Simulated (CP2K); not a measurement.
**A workflow on CH5FMoN2O (SMILES C[N]=[Mo]([NH2])(=[O])[F])**

Wanted: a structure relaxation (GFN2-xTB), then vibrational wavenumbers of CH5FMoN2O. 

The results are computed with CP2K 2026.2.

2 further runs of the same task are left out: 2 set aside as unsound or not needed.

## 1. The system as given

CH5FMoN2O has 11 atoms, charge 0, and is taken as a singlet. SMILES: `C[N]=[Mo]([NH2])(=[O])[F]`. The shape comes from a force field and isn't a relaxed structure. This is one conformer, not always the lowest. The run starts from this shape.

Bond lengths: C1–N2 1.422 Å, N2–Mo3 1.905 Å, Mo3–N4 2.163 Å, Mo3–O5 1.790 Å, Mo3–F6 2.023 Å, C1–H7 1.057 Å, C1–H8 1.142 Å, C1–H9 1.174 Å, N4–H10 1.081 Å, N4–H11 1.037 Å. Some angles: C1–N2–Mo3 120.1°, N2–Mo3–N4 110.1°, N2–Mo3–O5 111.1°, N2–Mo3–F6 108.9°, N4–Mo3–O5 110.6°, N4–Mo3–F6 106.5°, O5–Mo3–F6 109.4°, N2–C1–H7 112.5°, N2–C1–H8 106.6°, N2–C1–H9 105.6°.

## 2. A structure relaxation at GFN2-xTB (run 1)

molecule.pdb reads:

```
HETATM    1 C    MOL A   1      -1.252  -1.042   0.738  1.00  0.00           C
HETATM    2 N    MOL A   1      -0.301  -0.128   1.270  1.00  0.00           N
HETATM    3 Mo   MOL A   1       0.552   1.136   0.128  1.00  0.00          MO
HETATM    4 N    MOL A   1       1.643   0.110  -1.433  1.00  0.00           N
HETATM    5 O    MOL A   1      -0.636   2.273  -0.578  1.00  0.00           O
HETATM    6 F    MOL A   1       1.919   2.172   1.201  1.00  0.00           F
HETATM    7 H    MOL A   1      -0.963  -2.050   0.873  1.00  0.00           H
HETATM    8 H    MOL A   1      -1.382  -0.774  -0.364  1.00  0.00           H
HETATM    9 H    MOL A   1      -2.261  -0.803   1.288  1.00  0.00           H
HETATM   10 H    MOL A   1       0.835  -0.157  -2.100  1.00  0.00           H
HETATM   11 H    MOL A   1       1.912  -0.794  -1.001  1.00  0.00           H
END
```

molecule.inp reads:

```
&FORCE_EVAL
   METHOD Quickstep
   &DFT
      &QS
         METHOD XTB
         EPS_DEFAULT 1.0E-10
         &XTB
            GFN_TYPE TBLITE
            &TBLITE
               METHOD GFN2
            &END TBLITE
            CHECK_ATOMIC_CHARGES F
         &END XTB
      &END QS
      &POISSON
         PERIODIC NONE
         POISSON_SOLVER ANALYTIC
      &END POISSON
      &SCF
         SCF_GUESS ATOMIC
         EPS_SCF 1.0E-07
         MAX_SCF 150
         ADDED_MOS 2
         &DIAGONALIZATION
            ALGORITHM STANDARD
         &END DIAGONALIZATION
         &MIXING
            METHOD DIRECT_P_MIXING
            ALPHA 0.4
         &END MIXING
         &SMEAR ON
            METHOD FERMI_DIRAC
            ELECTRONIC_TEMPERATURE [K] 300
         &END SMEAR
      &END SCF
      &PRINT
         &MOMENTS
            PERIODIC F
            REFERENCE COM
            MAX_MOMENT 1
         &END MOMENTS
         &MULLIKEN OFF
         &END MULLIKEN
         &HIRSHFELD OFF
         &END HIRSHFELD
      &END PRINT
   &END DFT
   &SUBSYS
      &CELL
         ABC 20.2 20.3 19.4
         PERIODIC NONE
      &END CELL
      &TOPOLOGY
         COORD_FILE_NAME molecule.pdb
         COORD_FILE_FORMAT PDB
         CONN_FILE_FORMAT OFF
         &CENTER_COORDINATES
         &END CENTER_COORDINATES
      &END TOPOLOGY
   &END SUBSYS
&END FORCE_EVAL

&MOTION
   &GEO_OPT
      OPTIMIZER BFGS
      MAX_ITER 100
      MAX_FORCE 1.0E-04
      RMS_FORCE 6.7E-05
   &END GEO_OPT
   &PRINT
      &TRAJECTORY
         &EACH
            GEO_OPT 1
         &END EACH
      &END TRAJECTORY
      &FORCES ON
         &EACH
            GEO_OPT 1
         &END EACH
      &END FORCES
      &RESTART OFF
      &END RESTART
      &RESTART_HISTORY OFF
      &END RESTART_HISTORY
   &END PRINT
&END MOTION

&GLOBAL
   PROJECT molecule
   RUN_TYPE GEO_OPT
   PRINT_LEVEL LOW
&END GLOBAL
```

Run with:

```console
OMP_NUM_THREADS=1 cp2k.psmp molecule.inp > molecule.out
```

The program printed:

```text
CP2K| version string:                                       CP2K version 2026.2
 CP2K| Input file name                                              molecule.inp

 GLOBAL| Basis set file name                                           BASIS_SET
 GLOBAL| Potential file name                                           POTENTIAL
 GLOBAL| Coordinate file name                                       molecule.pdb
 GLOBAL| Method name                                                        CP2K
 GLOBAL| Project name                                                   molecule
 GLOBAL| Run type                                                        GEO_OPT
 GLOBAL| FFT library                                                       FFTW3
 GLOBAL| Diagonalization library                                       ScaLAPACK
 GLOBAL| Global print level                                                  LOW
 GLOBAL| Total number of message passing processes                             1
 GLOBAL| Number of threads for this process                                    1
 GLOBAL| CPU model name                                                  UNKNOWN

                  #####   #####        #     #   #     #       #
                 #     # #     #      #    ##### #     #   # #####  ####
                 #     # #           #       #   ###   #       #   #    #
                 #     #  #####     #        #   #  #  #   #   #   ######
                 #   # #       #   #         #   #   # #   #   #   #
                 #    #  #     #  #          #   #  #  # # #   #    #   #
                  #### #  #####  #           #   ###   ##  #   #     ###

                                   GFN2-xTB
                                 Version 0.0

 TOTAL NUMBERS AND MAXIMUM NUMBERS

  Total number of            - Atomic kinds:                                   6
                             - Atoms:                                         11
                             - Shell sets:                                    18
                             - Shells:                                        18
                             - Primitive Cartesian functions:                 66
                             - Cartesian basis functions:                     35
                             - Spherical basis functions:                     34

  Maximum angular momentum of the orbital basis functions:                     2

 SCF PARAMETERS         Density guess:                                    ATOMIC
                        --------------------------------------------------------
                        max_scf:                                             150
                        max_scf_history:                                       0
                        max_diis:                                              4
                        --------------------------------------------------------
                        eps_scf:                                        1.00E-07
                        eps_scf_history:                                0.00E+00
                        eps_diis:                                       1.00E-01
                        eps_eigval:                                     1.00E-05
                        --------------------------------------------------------
                        level_shift [a.u.]:                             0.000000
                        added MOs                                        15    0
                        --------------------------------------------------------
                        Mixing method:                           DIRECT_P_MIXING
                        --------------------------------------------------------
                        Smear method:                                FERMI_DIRAC
                        Electronic temperature [K]:                        300.0
                        Electronic temperature [a.u.]:                  9.50E-04
                        Accuracy threshold:                             1.00E-10
                        --------------------------------------------------------
                        No outer SCF

 BFGS| Use rational function optimization for step estimation:                NO
 BFGS| Use model Hessian for initial guess:                                  YES
 BFGS| Restart Hessian:                                                       NO
 BFGS| Trust radius:                                                       0.472

 *******************************************************************************
 ***                     STARTING GEOMETRY OPTIMIZATION                      ***
 ***                                   BFGS                                  ***
 *******************************************************************************

 Extrapolation method: initial_guess

 Number of electrons:                                                         38
 Number of occupied orbitals:                                                 19
 Number of molecular orbitals:                                                34

 Number of orbital functions:                                                 34
 Number of independent orbital functions:                                     34

 SCF WAVEFUNCTION OPTIMIZATION

[... 37 lines left out ...]
  Repulsive potential energy:                                   0.09886406771154
[... 67 lines left out ...]
  Repulsive potential energy:                                   0.11134800872105
[... 36 lines left out ...]
 OPT| RMS step size is converged                                              NO
[... 63 lines left out ...]
 TB_DIPOLE| Ref. Point [Bohr]      20.35335108      20.86034503      19.45870686
[... 76 lines left out ...]
  Electrostatic energy:                                         0.14579344339295
[... 38 lines left out ...]
 OPT| Convergence limit for maximum gradient                        0.0001000000
[... 59 lines left out ...]
 TB_DIPOLE| Moment [a.u.]           0.17537950      -1.60043923      -0.68332398
[... 76 lines left out ...]
  Self-consistent dispersion energy:                           -0.00744705197751
[... 38 lines left out ...]
 OPT| Maximum gradient is converged                                           NO
[... 59 lines left out ...]
 TB_DIPOLE| Moment [Debye]          0.50718387      -4.04783140      -1.76163431
[... 76 lines left out ...]
  Non-self consistent dispersion energy:                        0.00001426384629
[... 40 lines left out ...]
 OPT| Convergence limit for RMS gradient                            0.0000670000
[... 58 lines left out ...]
 TB_DIPOLE| Derivative [a.u.]       0.00000000       0.00000000       0.00000000
[... 77 lines left out ...]
  Electronic entropic energy:                                  -0.00000000000000
[... 39 lines left out ...]
 OPT| RMS gradient is converged                                               NO
[... 64 lines left out ...]
 OPT| Total energy [hartree]                                      -21.4652521555
[... 70 lines left out ...]
  Fermi energy:                                                -0.29144976852261
[... 57 lines left out ...]
  Step     Update method      Time    Convergence         Total energy    Change
[... 55 lines left out ...]
 OPT| Convergence limit for maximum step size                       0.0030000000
[... 62 lines left out ...]
  Total energy:                                               -21.46622944835441
[... 75 lines left out ...]
  *** SCF run converged in    17 steps ***
[... 65 lines left out ...]
  *** SCF run converged in    15 steps ***
[... 35 lines left out ...]
 OPT| Maximum step size is converged                                          NO
[... 60 lines left out ...]
  Total energy (extrapolated to T->0):                        -21.47096597374027
[... 74 lines left out ...]
  Core Hamiltonian energy:                                    -21.76956778704172
[... 36 lines left out ...]
 OPT| Convergence limit for RMS step size                           0.0015000000
[... 59 lines left out ...]
 TB_DIPOLE| Dipole type                                             non-periodic
[... 73 lines left out ...]
  Repulsive potential energy:                                   0.16040845013819
[... 36 lines left out ...]
 OPT| RMS step size is converged                                              NO
[... 58 lines left out ...]
 TB_DIPOLE| Ref. Point [Bohr]      20.11488786      20.61741222      19.02026369
[... 71 lines left out ...]
  Electrostatic energy:                                         0.14546681680761
[... 38 lines left out ...]
 OPT| Convergence limit for maximum gradient                        0.0001000000
[... 56 lines left out ...]
 TB_DIPOLE| Moment [a.u.]           0.46907033      -1.61486086      -0.53813479
[... 72 lines left out ...]
  Self-consistent dispersion energy:                           -0.00701329755188
[... 38 lines left out ...]
 OPT| Maximum gradient is converged                                           NO
[... 56 lines left out ...]
 TB_DIPOLE| Moment [Debye]          1.19342474      -4.11019387      -1.36751215
[... 73 lines left out ...]
  Non-self consistent dispersion energy:                        0.00001353084076
[... 40 lines left out ...]
 OPT| Convergence limit for RMS gradient                            0.0000670000
[... 54 lines left out ...]
 TB_DIPOLE| Derivative [a.u.]       0.00000000       0.00000000       0.00000000
[... 73 lines left out ...]
  Electronic entropic energy:                                  -0.00000000000000
[... 39 lines left out ...]
 OPT| RMS gradient is converged                                              YES
[... 60 lines left out ...]
 OPT| Total energy [hartree]                                      -21.4709264079
[... 66 lines left out ...]
  Fermi energy:                                                -0.28637084088032
[... 1 line left out ...]
  Total energy:                                               -21.47090686168283
  Total energy (extrapolated to T->0):                        -21.47090686168283

 TB_DIPOLE| Dipole type                                             non-periodic
 TB_DIPOLE| Ref. Point [Bohr]      20.11146628      20.62330574      19.01855263
 TB_DIPOLE| Moment [a.u.]           0.47240739      -1.61765291      -0.53522294
 TB_DIPOLE| Moment [Debye]          1.20073970      -4.11166319      -1.36040089
 TB_DIPOLE| Derivative [a.u.]       0.00000000       0.00000000       0.00000000

 ENERGY| Total FORCE_EVAL ( QS ) energy [hartree]            -21.470906861682831

 OPT| **************************************************************************
 OPT| Step number                                                             45
 OPT| Optimization method                                                   BFGS
 OPT| Total energy [hartree]                                      -21.4709068617
 OPT| Effective energy change [hartree]                             0.0000195462
 OPT| Predicted energy change [hartree]                            -0.0000001382
 OPT| Scaling factor                                                0.0000000000
 OPT| Step size                                                     0.0021752575
 OPT| Trust radius                                                  0.4724315332
 OPT| Decrease in energy                                                      NO
 OPT| Used time [s]                                                        0.064
 OPT|
 OPT| Maximum step size                                             0.0021752575
 OPT| Convergence limit for maximum step size                       0.0030000000
 OPT| Maximum step size is converged                                         YES
 OPT|
 OPT| RMS step size                                                 0.0009664998
 OPT| Convergence limit for RMS step size                           0.0015000000
 OPT| RMS step size is converged                                             YES
 OPT|
 OPT| Maximum gradient                                              0.0000908725
 OPT| Convergence limit for maximum gradient                        0.0001000000
 OPT| Maximum gradient is converged                                          YES
 OPT|
 OPT| RMS gradient                                                  0.0000397818
 OPT| Convergence limit for RMS gradient                            0.0000670000
 OPT| RMS gradient is converged                                              YES
 OPT| **************************************************************************
 OPT| Estimated peak process memory after this step [MiB]                    141

 *******************************************************************************
 ***                    GEOMETRY OPTIMIZATION COMPLETED                      ***
 *******************************************************************************

 write_final_structure: Optimization converged, writing XYZ file gladly:
  molecule-FINAL-1_45.xyz

 write_final_structure: Optimization converged, writing CIF file gladly:
  molecule-FINAL-1_45.cif

 write_final_structure: Done!

                    Reevaluating energy at the minimum

 Extrapolation method: ASPC

 Number of electrons:                                                         38
 Number of occupied orbitals:                                                 19
 Number of molecular orbitals:                                                34

 Number of orbital functions:                                                 34
 Number of independent orbital functions:                                     34

 SCF WAVEFUNCTION OPTIMIZATION

  Step     Update method      Time    Convergence         Total energy    Change
  ------------------------------------------------------------------------------
     1 TBLite/Diag 0.40E+00    0.0     0.00000018       -21.4709068948 -2.15E+01
     2 TBLite/Diag 0.40E+00    0.0     0.00000042       -21.4709068119  8.29E-08
     3 TBLite/Diag 0.40E+00    0.0     0.00000026       -21.4709068637 -5.18E-08
     4 TBLite/Diag 0.40E+00    0.0     7.9712E-09       -21.4709068648 -1.11E-09

  *** SCF run converged in     4 steps ***

  Core Hamiltonian energy:                                    -21.76973091361182
  Repulsive potential energy:                                   0.16034856593812
  Electrostatic energy:                                         0.14547621190073
  Self-consistent dispersion energy:                           -0.00701424134362
  Non-self consistent dispersion energy:                        0.00001351228996
  Correction for halogen bonding:                               0.00000000000000
  Electronic entropic energy:                                  -0.00000000000000
  Fermi energy:                                                -0.28637083647258

  Total energy:                                               -21.47090686482664
  Total energy (extrapolated to T->0):                        -21.47090686482664

 TB_DIPOLE| Dipole type                                             non-periodic
 TB_DIPOLE| Ref. Point [Bohr]      20.11146628      20.62330574      19.01855263
 TB_DIPOLE| Moment [a.u.]           0.47240726      -1.61765293      -0.53522282
 TB_DIPOLE| Moment [Debye]          1.20073936      -4.11166322      -1.36040059
 TB_DIPOLE| Derivative [a.u.]       0.00000000       0.00000000       0.00000000

 ENERGY| Total FORCE_EVAL ( QS ) energy [hartree]            -21.470906864826638

 MEMORY| Estimated peak process memory [MiB]                                 141

 -------------------------------------------------------------------------------
 -                                                                             -
 -                                T I M I N G                                  -
 -                                                                             -
 -------------------------------------------------------------------------------
 SUBROUTINE                       CALLS  ASD         SELF TIME        TOTAL TIME
                                MAXIMUM       AVERAGE  MAXIMUM  AVERAGE  MAXIMUM
 CP2K                                 1  1.0    0.004    0.004    3.350    3.350
 cp_geo_opt                           1  2.0    0.000    0.000    3.337    3.337
 geoopt_bfgs                          1  3.0    0.012    0.012    3.337    3.337
 cp_eval_at                          47  4.0    0.010    0.010    3.287    3.287
 qs_forces                           46  5.0    0.007    0.007    3.251    3.251
 qs_energies                         47  6.0    0.004    0.004    3.020    3.020
 scf_env_do_scf                      47  7.0    0.003    0.003    2.549    2.549
 scf_env_do_scf_inner_loop          759  8.0    0.344    0.344    2.543    2.543
 qs_scf_new_mos                     759  9.0    0.014    0.014    1.578    1.578
 cp_dbcsr_plus_fm_fm_t              852 10.9    0.014    0.014    0.884    0.884
 calculate_dm_sparse                806 10.0    0.007    0.007    0.846    0.846
 dbcsr_multiply_generic            1072 12.0    0.051    0.051    0.752    0.752
 rebuild_ks_matrix                  805  9.8    0.002    0.002    0.540    0.540
 build_tblite_ks_matrix             805 10.8    0.504    0.504    0.538    0.538
 qs_ks_update_qs_env                759  9.0    0.005    0.005    0.467    0.467
 -------------------------------------------------------------------------------

 -------------------------------------------------------------------------------
```

Run time: 3.9 s. Hardware: 1 thread of Arm Neoverse N1, shared host; peak memory 0.14 GiB.

The path in brief:

```csv
step,energy from the first frame kept (eV),largest force (eV/Å)
1,0.0000,2.4604
3,-0.7964,0.5332
5,-0.9788,0.5953
7,-1.1995,0.8476
9,-1.2883,1.1964
11,-1.3393,0.5808
13,-1.3651,0.5727
15,-1.3735,0.5122
17,-1.4027,0.2710
19,-1.4216,0.1841
21,-1.4453,0.2022
23,-1.4805,0.1862
25,-1.4942,0.1093
27,-1.4928,0.0494
29,-1.4952,0.0272
31,-1.4948,0.0223
33,-1.4933,0.0226
35,-1.4924,0.0115
37,-1.4921,0.0104
39,-1.4924,0.0107
41,-1.4935,0.0072
43,-1.4933,0.0080
45,-1.4923,0.0061
46,-1.4923,0.0061
```

After the run. Bond lengths: C1–N2 1.427 Å, N2–Mo3 1.745 Å, Mo3–N4 1.921 Å, Mo3–O5 1.643 Å, Mo3–F6 1.821 Å, C1–H7 1.095 Å, C1–H8 1.097 Å, C1–H9 1.096 Å, N4–H10 1.026 Å, N4–H11 1.023 Å. Some angles: C1–N2–Mo3 165.9°, N2–Mo3–N4 106.3°, N2–Mo3–O5 117.8°, N2–Mo3–F6 107.9°, N4–Mo3–O5 106.8°, N4–Mo3–F6 107.2°, O5–Mo3–F6 110.3°, N2–C1–H7 110.9°, N2–C1–H8 110.6°, N2–C1–H9 110.3°.

[end of part 1 of 2]
